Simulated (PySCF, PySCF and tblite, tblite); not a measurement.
# C4H8O2S: a path driven as ring inversion, and NMR exchange, part 2 of 4

PySCF and tblite. Atoms count from 0. Earlier steps stand in the parts before.

### 13 Shieldings, start: PBE0/pcSseg-1

What the job is given:

```
{"job": {"kind": "nmr", "xc": "PBE0", "basis": "pcSseg-1", "pop": false}, "charge": 0, "multiplicity": 1}
O      0.884276    -2.520141     1.104127
S      0.340918    -1.176757     1.309223
C     -0.944362    -0.935989    -0.011423
C     -1.243145     0.546374    -0.137400
C     -0.015027     1.313150    -0.629667
O      1.066425     1.243515     0.276452
C      1.562017    -0.038814     0.447896
H     -1.822647    -1.501931     0.295945
H     -0.549998    -1.364492    -0.932941
H     -2.064958     0.708920    -0.837728
H     -1.539826     0.938582     0.837670
H     -0.239234     2.377223    -0.725451
H      0.295906     0.924112    -1.611507
H      2.440703     0.027840     1.089750
H      1.824538    -0.533602    -0.496858
```

The program printed:

```text
coarse grid: 13104 points
cycle   1  E = -705.0317428818  dE =  1.263e+00  |g| = 9.745e-01  |ddm| = 3.598e+00
cycle   2  E = -704.2817369174  dE =  7.500e-01  |g| = 2.136e+00  |ddm| = 3.833e+00
cycle   3  E = -705.1908228645  dE = -9.091e-01  |g| = 3.049e-01  |ddm| = 3.260e+00
cycle   4  E = -705.2075375284  dE = -1.671e-02  |g| = 1.436e-01  |ddm| = 4.329e-01
cycle   5  E = -705.2112737768  dE = -3.736e-03  |g| = 2.541e-02  |ddm| = 1.297e-01
cycle   6  E = -705.2113972357  dE = -1.235e-04  |g| = 9.226e-03  |ddm| = 2.502e-02
cycle   7  E = -705.2114145930  dE = -1.736e-05  |g| = 1.803e-03  |ddm| = 8.185e-03
cycle   8  E = -705.2114153822  dE = -7.892e-07  |g| = 5.360e-04  |ddm| = 3.455e-03
final grid: 121976 points
cycle   9  E = -705.2775840386  dE = -2.949e-05  |g| = 1.314e-02  |ddm| = 3.032e-02
cycle  10  E = -705.2775255484  dE =  5.849e-05  |g| = 2.154e-02  |ddm| = 2.941e-02
cycle  11  E = -705.2776171061  dE = -9.156e-05  |g| = 2.956e-03  |ddm| = 2.149e-02
cycle  12  E = -705.2776187183  dE = -1.612e-06  |g| = 4.327e-04  |ddm| = 2.817e-03
cycle  13  E = -705.2776187489  dE = -3.054e-08  |g| = 1.627e-04  |ddm| = 5.074e-04
cycle  14  E = -705.2776187541  dE = -5.165e-09  |g| = 4.784e-05  |ddm| = 2.138e-04
cycle  15  E = -705.2776187546  dE = -5.225e-10  |g| = 8.548e-06  |ddm| = 6.229e-05
converged SCF energy = -705.2776187546

GIAO shielding tensors (ppm)
atom      isotropic    diamagn.    paramagn.     s11        s22        s33       span
  0 O      285.184     394.466    -109.282     90.383    317.670    447.498    357.115
  1 S      201.648    1051.753    -850.105      5.443     67.655    531.846    526.403
  2 C      125.862     252.866    -127.004     93.333    125.410    158.845     65.512
  3 C      159.955     249.906     -89.950    144.418    160.686    174.763     30.345
  4 C      114.277     245.022    -130.745     89.527    102.861    150.443     60.916
  5 O      263.322     394.655    -131.333    207.348    267.563    315.056    107.708
  6 C       89.459     250.656    -161.197     50.243     87.512    130.624     80.381
  7 H       28.313      30.357      -2.044     25.349     26.949     32.642      7.293
  8 H       29.389      31.653      -2.264     27.093     28.405     32.669      5.576
  9 H       30.071      29.658       0.413     25.172     27.664     37.376     12.204
 10 H       30.040      30.128      -0.088     26.461     28.303     35.357      8.896
 11 H       27.638      28.644      -1.006     23.324     26.753     32.837      9.514
 12 H       28.244      30.083      -1.839     24.115     27.644     32.972      8.858
 13 H       26.437      29.019      -2.582     23.563     26.100     29.648      6.085
 14 H       27.695      30.567      -2.871     24.765     27.223     31.098      6.333
```

Run time: 32 s. Hardware: 1 thread of Arm Neoverse N1, shared host; peak memory 0.76 GiB.

Key values: HOMO -6.61 eV, LUMO 0.56 eV; dipole 3.92 D.

### 14 Shieldings, saddle of leg 1: PBE0/pcSseg-1

What the job is given:

```
{"job": {"kind": "nmr", "xc": "PBE0", "basis": "pcSseg-1", "pop": false}, "charge": 0, "multiplicity": 1}
O      0.835980    -2.565913     1.054083
S      0.271792    -1.231137     1.233323
C     -0.958866    -0.933053    -0.110852
C     -1.191911     0.563609    -0.054954
C     -0.057095     1.300118    -0.754644
O      1.266055     0.921923    -0.407705
C      1.572503    -0.087713     0.507743
H     -1.850996    -1.507819     0.130256
H     -0.550487    -1.269650    -1.062144
H     -2.125476     0.842975    -0.546063
H     -1.257073     0.868890     0.993370
H     -0.137906     2.377618    -0.561802
H     -0.147779     1.142514    -1.838849
H      2.057958     0.360261     1.386311
H      2.273299    -0.782621     0.031926
```

The program printed:

```text
coarse grid: 13104 points
cycle   1  E = -705.0061977833  dE =  1.276e+00  |g| = 9.951e-01  |ddm| = 3.600e+00
cycle   2  E = -704.1760540255  dE =  8.301e-01  |g| = 2.232e+00  |ddm| = 3.879e+00
cycle   3  E = -705.1714337773  dE = -9.954e-01  |g| = 3.133e-01  |ddm| = 3.297e+00
cycle   4  E = -705.1887665858  dE = -1.733e-02  |g| = 1.506e-01  |ddm| = 4.441e-01
cycle   5  E = -705.1929069175  dE = -4.140e-03  |g| = 2.480e-02  |ddm| = 1.364e-01
cycle   6  E = -705.1930276431  dE = -1.207e-04  |g| = 9.182e-03  |ddm| = 2.627e-02
cycle   7  E = -705.1930451238  dE = -1.748e-05  |g| = 1.750e-03  |ddm| = 8.296e-03
cycle   8  E = -705.1930458539  dE = -7.301e-07  |g| = 5.312e-04  |ddm| = 3.272e-03
final grid: 121976 points
cycle   9  E = -705.2590122932  dE = -2.207e-05  |g| = 1.283e-02  |ddm| = 2.585e-02
cycle  10  E = -705.2589554946  dE =  5.680e-05  |g| = 2.112e-02  |ddm| = 2.850e-02
cycle  11  E = -705.2590435429  dE = -8.805e-05  |g| = 3.067e-03  |ddm| = 2.100e-02
cycle  12  E = -705.2590452880  dE = -1.745e-06  |g| = 3.643e-04  |ddm| = 2.800e-03
cycle  13  E = -705.2590453086  dE = -2.058e-08  |g| = 1.513e-04  |ddm| = 4.354e-04
cycle  14  E = -705.2590453132  dE = -4.586e-09  |g| = 3.894e-05  |ddm| = 1.929e-04
cycle  15  E = -705.2590453135  dE = -3.481e-10  |g| = 7.644e-06  |ddm| = 4.905e-05
converged SCF energy = -705.2590453135

GIAO shielding tensors (ppm)
atom      isotropic    diamagn.    paramagn.     s11        s22        s33       span
  0 O      252.173     394.545    -142.372     59.168    277.762    419.588    360.420
  1 S      184.094    1051.543    -867.448    -19.571     88.292    483.562    503.133
  2 C      136.027     254.016    -117.989    108.808    137.144    162.129     53.321
  3 C      164.700     251.982     -87.282    152.991    163.476    177.635     24.644
  4 C      118.490     241.511    -123.021     94.526    105.311    155.631     61.105
  5 O      307.216     394.558     -87.342    234.461    244.004    443.182    208.721
  6 C       91.346     246.648    -155.302     48.022     95.694    130.322     82.301
  7 H       28.674      30.697      -2.023     25.560     26.896     33.566      8.006
  8 H       29.141      31.679      -2.538     26.403     27.900     33.118      6.715
  9 H       30.037      29.764       0.273     25.244     27.384     37.482     12.239
 10 H       30.593      30.830      -0.237     26.639     28.886     36.255      9.616
 11 H       27.532      28.172      -0.639     22.740     26.786     33.072     10.333
 12 H       27.553      29.086      -1.533     22.733     26.874     33.051     10.318
 13 H       26.169      28.653      -2.483     22.452     26.039     30.017      7.565
 14 H       27.233      29.383      -2.149     23.500     26.657     31.544      8.045
```

Run time: 32 s. Hardware: 1 thread of Arm Neoverse N1, shared host; peak memory 0.78 GiB.

In short: HOMO -6.72 eV, LUMO 0.37 eV; dipole 4.00 D.

### 15 Shieldings, end: PBE0/pcSseg-1

What the job is given:

```
{"job": {"kind": "nmr", "xc": "PBE0", "basis": "pcSseg-1", "pop": false}, "charge": 0, "multiplicity": 1}
O      0.778149    -2.162794    -0.912293
S      0.775003    -1.605320     0.436589
C     -0.902222    -0.827153     0.650289
C     -1.154689     0.113222    -0.511002
C     -0.179966     1.289431    -0.479223
O      1.158604     0.879678    -0.663014
C      1.642124     0.068430     0.343228
H     -0.900872    -0.321000     1.614273
H     -1.620323    -1.645488     0.666037
H     -1.005730    -0.443293    -1.440071
H     -2.178972     0.489337    -0.486937
H     -0.275888     1.832635     0.474970
H     -0.381991     1.978056    -1.301712
H      1.538671     0.512064     1.342818
H      2.688868    -0.135835     0.119462
```

The program printed:

```text
coarse grid: 13104 points
cycle   1  E = -705.0186927480  dE =  1.289e+00  |g| = 9.992e-01  |ddm| = 3.592e+00
cycle   2  E = -704.0736770015  dE =  9.450e-01  |g| = 2.348e+00  |ddm| = 4.200e+00
cycle   3  E = -705.1929015069  dE = -1.119e+00  |g| = 2.754e-01  |ddm| = 3.622e+00
cycle   4  E = -705.2045120056  dE = -1.161e-02  |g| = 1.667e-01  |ddm| = 4.251e-01
cycle   5  E = -705.2098084467  dE = -5.296e-03  |g| = 2.398e-02  |ddm| = 1.589e-01
cycle   6  E = -705.2099156219  dE = -1.072e-04  |g| = 9.288e-03  |ddm| = 2.548e-02
cycle   7  E = -705.2099335751  dE = -1.795e-05  |g| = 1.833e-03  |ddm| = 8.479e-03
cycle   8  E = -705.2099343835  dE = -8.084e-07  |g| = 4.426e-04  |ddm| = 3.050e-03
final grid: 121976 points
cycle   9  E = -705.2767918819  dE = -3.409e-05  |g| = 1.329e-02  |ddm| = 3.160e-02
cycle  10  E = -705.2767344096  dE =  5.747e-05  |g| = 2.162e-02  |ddm| = 2.816e-02
cycle  11  E = -705.2768252485  dE = -9.084e-05  |g| = 3.058e-03  |ddm| = 2.060e-02
cycle  12  E = -705.2768270527  dE = -1.804e-06  |g| = 4.246e-04  |ddm| = 3.092e-03
cycle  13  E = -705.2768270826  dE = -2.996e-08  |g| = 1.535e-04  |ddm| = 4.712e-04
cycle  14  E = -705.2768270868  dE = -4.192e-09  |g| = 5.902e-05  |ddm| = 2.123e-04
cycle  15  E = -705.2768270876  dE = -8.072e-10  |g| = 7.871e-06  |ddm| = 7.246e-05
converged SCF energy = -705.2768270876

GIAO shielding tensors (ppm)
atom      isotropic    diamagn.    paramagn.     s11        s22        s33       span
  0 O      308.603     397.947     -89.344    115.774    304.849    505.185    389.412
  1 S      218.112    1051.774    -833.662     -3.243    119.361    538.218    541.462
  2 C      133.896     253.548    -119.652    111.237    132.426    158.025     46.788
  3 C      169.991     249.462     -79.471    148.239    175.000    186.735     38.496
  4 C      113.467     244.920    -131.453     89.761    101.717    148.924     59.163
  5 O      296.050     394.069     -98.019    239.526    318.802    329.822     90.296
  6 C       95.878     250.336    -154.458     73.582     94.540    119.512     45.929
  7 H       29.607      31.562      -1.954     26.667     28.279     33.875      7.208
  8 H       28.847      30.247      -1.400     24.967     27.019     34.556      9.590
  9 H       28.440      30.351      -1.911     24.695     27.823     32.801      8.107
 10 H       30.505      30.024       0.481     25.742     27.930     37.843     12.101
 11 H       28.140      30.121      -1.981     23.679     28.051     32.692      9.013
 12 H       27.441      28.835      -1.395     23.095     26.636     32.591      9.496
 13 H       27.758      30.255      -2.496     24.248     26.922     32.106      7.858
 14 H       26.919      28.758      -1.839     22.656     25.814     32.287      9.631
```

Run time: 32 s. Hardware: 1 thread of Arm Neoverse N1, shared host; peak memory 0.78 GiB.

This run: HOMO -6.55 eV, LUMO 0.84 eV; dipole 4.28 D.

### 16 Single-point energy, minimum 1: PBE0/pcSseg-1

What the job is given:

```
{"job": {"kind": "sp", "xc": "PBE0", "basis": "pcSseg-1", "pop": false}, "charge": 0, "multiplicity": 1}
O      0.887437    -2.642054     0.822482
S      0.344112    -1.334131     1.180845
C     -0.980475    -0.945439    -0.059024
C     -1.180948     0.558201    -0.055313
C      0.005516     1.236224    -0.763840
O      1.156006     0.418132    -0.782614
C      1.532646    -0.039032     0.466576
H     -1.872129    -1.483297     0.255768
H     -0.644123    -1.319563    -1.024866
H     -2.108420     0.827649    -0.561745
H     -1.255464     0.897959     0.980667
H      0.238537     2.199114    -0.285539
H     -0.219726     1.413307    -1.817174
H      1.595050     0.767437     1.208281
H      2.491086    -0.546226     0.363651
```

The program printed:

```text
coarse grid: 13104 points
cycle   1  E = -705.0162702954  dE =  1.277e+00  |g| = 9.953e-01  |ddm| = 3.597e+00
cycle   2  E = -704.0626163977  dE =  9.537e-01  |g| = 2.345e+00  |ddm| = 4.252e+00
cycle   3  E = -705.1845208392  dE = -1.122e+00  |g| = 3.015e-01  |ddm| = 3.675e+00
cycle   4  E = -705.1993084160  dE = -1.479e-02  |g| = 1.707e-01  |ddm| = 4.670e-01
cycle   5  E = -705.2048114660  dE = -5.503e-03  |g| = 2.600e-02  |ddm| = 1.622e-01
cycle   6  E = -705.2049408219  dE = -1.294e-04  |g| = 1.035e-02  |ddm| = 2.962e-02
cycle   7  E = -705.2049628108  dE = -2.199e-05  |g| = 1.872e-03  |ddm| = 9.102e-03
cycle   8  E = -705.2049636575  dE = -8.467e-07  |g| = 5.818e-04  |ddm| = 3.484e-03
final grid: 121976 points
cycle   9  E = -705.2705352357  dE = -2.282e-05  |g| = 1.293e-02  |ddm| = 2.806e-02
cycle  10  E = -705.2704743406  dE =  6.090e-05  |g| = 2.165e-02  |ddm| = 2.929e-02
cycle  11  E = -705.2705670892  dE = -9.275e-05  |g| = 3.064e-03  |ddm| = 2.170e-02
cycle  12  E = -705.2705688552  dE = -1.766e-06  |g| = 3.084e-04  |ddm| = 2.776e-03
cycle  13  E = -705.2705688689  dE = -1.369e-08  |g| = 1.540e-04  |ddm| = 3.962e-04
cycle  14  E = -705.2705688736  dE = -4.662e-09  |g| = 3.934e-05  |ddm| = 1.952e-04
cycle  15  E = -705.2705688739  dE = -3.618e-10  |g| = 7.660e-06  |ddm| = 5.546e-05
converged SCF energy = -705.2705688739
```

Run time: 16 s. Hardware: 1 thread of Arm Neoverse N1, shared host; peak memory 0.61 GiB.

Key values: HOMO -6.43 eV, LUMO 0.42 eV; dipole 4.60 D.

**Single-point energy, saddle of leg 2: PBE0/pcSseg-1**

What the job is given:

```
{"job": {"kind": "sp", "xc": "PBE0", "basis": "pcSseg-1", "pop": false}, "charge": 0, "multiplicity": 1}
O      0.922113    -2.142078     1.615071
S      0.473993    -0.776444     1.355750
C     -0.935378    -0.930174     0.158193
C     -1.215442     0.406246    -0.527389
C     -0.111956     1.430365    -0.243444
O      1.171862     0.990517    -0.630231
C      1.626138    -0.157769     0.029603
H     -1.789472    -1.290041     0.728938
H     -0.634107    -1.709434    -0.540063
H     -1.290658     0.261126    -1.606517
H     -2.158936     0.827018    -0.178158
H     -0.116410     1.695325     0.823462
H     -0.281042     2.336866    -0.828025
H      2.587589     0.050960     0.512444
H      1.751705    -0.992483    -0.669633
```

The program printed:

```text
coarse grid: 13104 points
cycle   1  E = -705.0126969282  dE =  1.284e+00  |g| = 9.882e-01  |ddm| = 3.613e+00
cycle   2  E = -704.2502103154  dE =  7.625e-01  |g| = 2.163e+00  |ddm| = 3.727e+00
cycle   3  E = -705.1759610170  dE = -9.258e-01  |g| = 3.033e-01  |ddm| = 3.154e+00
cycle   4  E = -705.1924981811  dE = -1.654e-02  |g| = 1.417e-01  |ddm| = 4.272e-01
cycle   5  E = -705.1961762410  dE = -3.678e-03  |g| = 2.322e-02  |ddm| = 1.257e-01
cycle   6  E = -705.1962799320  dE = -1.037e-04  |g| = 8.958e-03  |ddm| = 2.380e-02
cycle   7  E = -705.1962964033  dE = -1.647e-05  |g| = 1.656e-03  |ddm| = 7.589e-03
cycle   8  E = -705.1962970542  dE = -6.509e-07  |g| = 5.108e-04  |ddm| = 3.061e-03
final grid: 121976 points
cycle   9  E = -705.2628101732  dE = -2.423e-05  |g| = 1.325e-02  |ddm| = 2.685e-02
cycle  10  E = -705.2627502836  dE =  5.989e-05  |g| = 2.173e-02  |ddm| = 2.975e-02
cycle  11  E = -705.2628441288  dE = -9.385e-05  |g| = 3.023e-03  |ddm| = 2.143e-02
cycle  12  E = -705.2628458161  dE = -1.687e-06  |g| = 3.760e-04  |ddm| = 2.856e-03
cycle  13  E = -705.2628458385  dE = -2.235e-08  |g| = 1.508e-04  |ddm| = 4.247e-04
cycle  14  E = -705.2628458429  dE = -4.447e-09  |g| = 4.295e-05  |ddm| = 1.954e-04
cycle  15  E = -705.2628458433  dE = -4.225e-10  |g| = 8.132e-06  |ddm| = 5.300e-05
converged SCF energy = -705.2628458433
```

Run time: 17 s. Hardware: 1 thread of Arm Neoverse N1, shared host; peak memory 0.61 GiB.

In short: HOMO -6.69 eV, LUMO 0.52 eV; dipole 3.61 D.

**Single-point energy, minimum 2: PBE0/pcSseg-1**

What the job is given:

```
{"job": {"kind": "sp", "xc": "PBE0", "basis": "pcSseg-1", "pop": false}, "charge": 0, "multiplicity": 1}
O      0.811667    -2.301624    -0.609267
S      0.726284    -1.579211     0.663602
C     -0.957801    -0.795757     0.673114
C     -1.057469     0.089502    -0.552319
C     -0.226573     1.363429    -0.339087
O      0.827350     1.172412     0.587684
C      1.608321     0.063015     0.322098
H     -1.049218    -0.240511     1.603798
H     -1.674169    -1.613851     0.647796
H     -0.678231    -0.483445    -1.403721
H     -2.092883     0.358884    -0.763915
H     -0.834111     2.156816     0.101491
H      0.180189     1.719775    -1.296537
H      2.471137     0.103835     0.986465
H      1.930795    -0.004144    -0.724185
```

The program printed:

```text
coarse grid: 13104 points
cycle   1  E = -705.0262584801  dE =  1.264e+00  |g| = 9.793e-01  |ddm| = 3.585e+00
cycle   2  E = -704.2135662662  dE =  8.127e-01  |g| = 2.199e+00  |ddm| = 3.565e+00
cycle   3  E = -705.1866832296  dE = -9.731e-01  |g| = 3.092e-01  |ddm| = 3.050e+00
cycle   4  E = -705.2031941900  dE = -1.651e-02  |g| = 1.549e-01  |ddm| = 4.459e-01
cycle   5  E = -705.2076030727  dE = -4.409e-03  |g| = 2.416e-02  |ddm| = 1.396e-01
cycle   6  E = -705.2077142053  dE = -1.111e-04  |g| = 8.924e-03  |ddm| = 2.436e-02
cycle   7  E = -705.2077305947  dE = -1.639e-05  |g| = 1.866e-03  |ddm| = 8.200e-03
cycle   8  E = -705.2077314346  dE = -8.399e-07  |g| = 4.592e-04  |ddm| = 2.932e-03
final grid: 121976 points
cycle   9  E = -705.2743200563  dE = -2.720e-05  |g| = 1.238e-02  |ddm| = 2.839e-02
cycle  10  E = -705.2742691072  dE =  5.095e-05  |g| = 2.013e-02  |ddm| = 2.617e-02
cycle  11  E = -705.2743497177  dE = -8.061e-05  |g| = 2.814e-03  |ddm| = 1.859e-02
cycle  12  E = -705.2743511822  dE = -1.464e-06  |g| = 3.470e-04  |ddm| = 2.508e-03
cycle  13  E = -705.2743512002  dE = -1.806e-08  |g| = 1.577e-04  |ddm| = 4.429e-04
cycle  14  E = -705.2743512051  dE = -4.858e-09  |g| = 4.170e-05  |ddm| = 1.938e-04
cycle  15  E = -705.2743512055  dE = -4.000e-10  |g| = 7.879e-06  |ddm| = 5.340e-05
converged SCF energy = -705.2743512055
```

Run time: 16 s. Hardware: 1 thread of Arm Neoverse N1, shared host; peak memory 0.61 GiB.

This run: HOMO -6.51 eV, LUMO 0.71 eV; dipole 3.01 D.

[end of part 2 of 4]
